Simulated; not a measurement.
# Mg3ZnO4: the cost of one run

Program: an electronic-structure code. Level of theory: DFT PBE, scalar-relativistic, plane waves, PAW. These are calculated values, not measurements.

1 further run of the same task is left out (set aside as unsound or not needed).

## Step 1: Starting point

The structure is tetragonal, space group P-4m2 (No. 115). The conventional cell has a = 3.272 Å, b = 3.272 Å, c = 9.161 Å, α = 90.00°, β = 90.00°, γ = 90.00°. Mg (site symmetry -4m2) is surrounded by 4 O at 2.00 Å. Mg (site symmetry 2mm) has 4 O at 1.98 to 2.00 Å as nearest neighbours. Zn (site symmetry -4m2) has 4 O at 2.01 Å as nearest neighbours. O (site symmetry 2mm) has 2 Mg at 1.98 Å and 2 Zn at 2.01 Å as nearest neighbours. O (site symmetry 2mm) has 4 Mg at 2.00 Å as nearest neighbours.

As a file:

```cif
data_structure
_symmetry_space_group_name_H-M 'P-4m2'
_symmetry_Int_Tables_number 115
_cell_length_a 3.2717
_cell_length_b 3.2717
_cell_length_c 9.1613
_cell_angle_alpha 90.000
_cell_angle_beta 90.000
_cell_angle_gamma 90.000
_cell_volume 98.06
loop_
_atom_site_label
_atom_site_type_symbol
_atom_site_symmetry_multiplicity
_atom_site_Wyckoff_symbol
_atom_site_fract_x
_atom_site_fract_y
_atom_site_fract_z
_atom_site_occupancy
Mg1 Mg 1 a 0.00000 0.00000 0.00000 1
Mg2 Mg 2 f 0.50000 0.50000 0.25077 1
Zn1 Zn 1 d 0.00000 0.00000 0.50000 1
O1 O 2 g 0.50000 0.00000 0.37334 1
O2 O 2 g 0.50000 0.00000 0.87465 1
```

It is the end of an earlier relaxation with the same method, from a generated guess; it needn't be the stable form of this composition. At a tolerance of 0.02 Å it has space group P-4m2 (No. 115); it has 12.26 Å³/atom, an uncorrected energy of -2.30 eV/atom over the elements.

## Step 2: Electronic structure at the relaxed geometry

input.yaml reads:

```yaml
crystal:
  lattice:
    - [3.2717073487, 0.0, 0.0]
    - [0.0, 3.2717073487, 0.0]
    - [0.0, 0.0, 9.1613143739]
  atoms:
    - { symbol: Mg, position: [0.0, 0.0, 0.0] }
    - { symbol: Mg, position: [0.5, 0.5, 0.2507711651] }
    - { symbol: Mg, position: [0.5, 0.5, 0.7492288349] }
    - { symbol: Zn, position: [0.0, 0.0, 0.5] }
    - { symbol: O, position: [0.5, 0.0, 0.3733352964] }
    - { symbol: O, position: [0.0, 0.5, 0.6266647036] }
    - { symbol: O, position: [0.5, 0.0, 0.8746477358] }
    - { symbol: O, position: [0.0, 0.5, 0.1253522642] }
basis:
  ecutwfc: 420
kpoints:
  mp_grid: { grid: [8, 8, 4] }
  band_path:
    path:
      - [[0.0, 0.0, 0.0], [0.0, 0.5, 0.0], [0.5, 0.5, 0.0], [0.0, 0.0, 0.0], [0.0, 0.0, 0.5], [0.0, 0.5, 0.5], [0.5, 0.5, 0.5], [0.0, 0.0, 0.5]]
      - [[0.0, 0.5, 0.0], [0.0, 0.5, 0.5]]
      - [[0.5, 0.5, 0.0], [0.5, 0.5, 0.5]]
    npoints: 14
hamiltonian:
  xc: pbe
scf:
  occupations: { method: gaussian, width: 0.02 }
  n_extra_bands: 20
output:
  forces: true
  stress: true
  eigenvalues: true
  populations: true
  dos: { projected: true, de: 0.02, nscf_kmesh: { grid: [12, 12, 6] } }
  bader: true
```

Command:

```sh
$ dft run input.yaml --threads 1 --pin off --max-ram 2560MiB --backend cpu --events-out ev --progress --plain --runs-dir out
```

**Question.** How long does this run take on 1 thread of Intel Xeon 6975P-C (Granite Rapids), shared host, and how much memory does it need?

About 96 s, with a peak of 0.64 GiB.
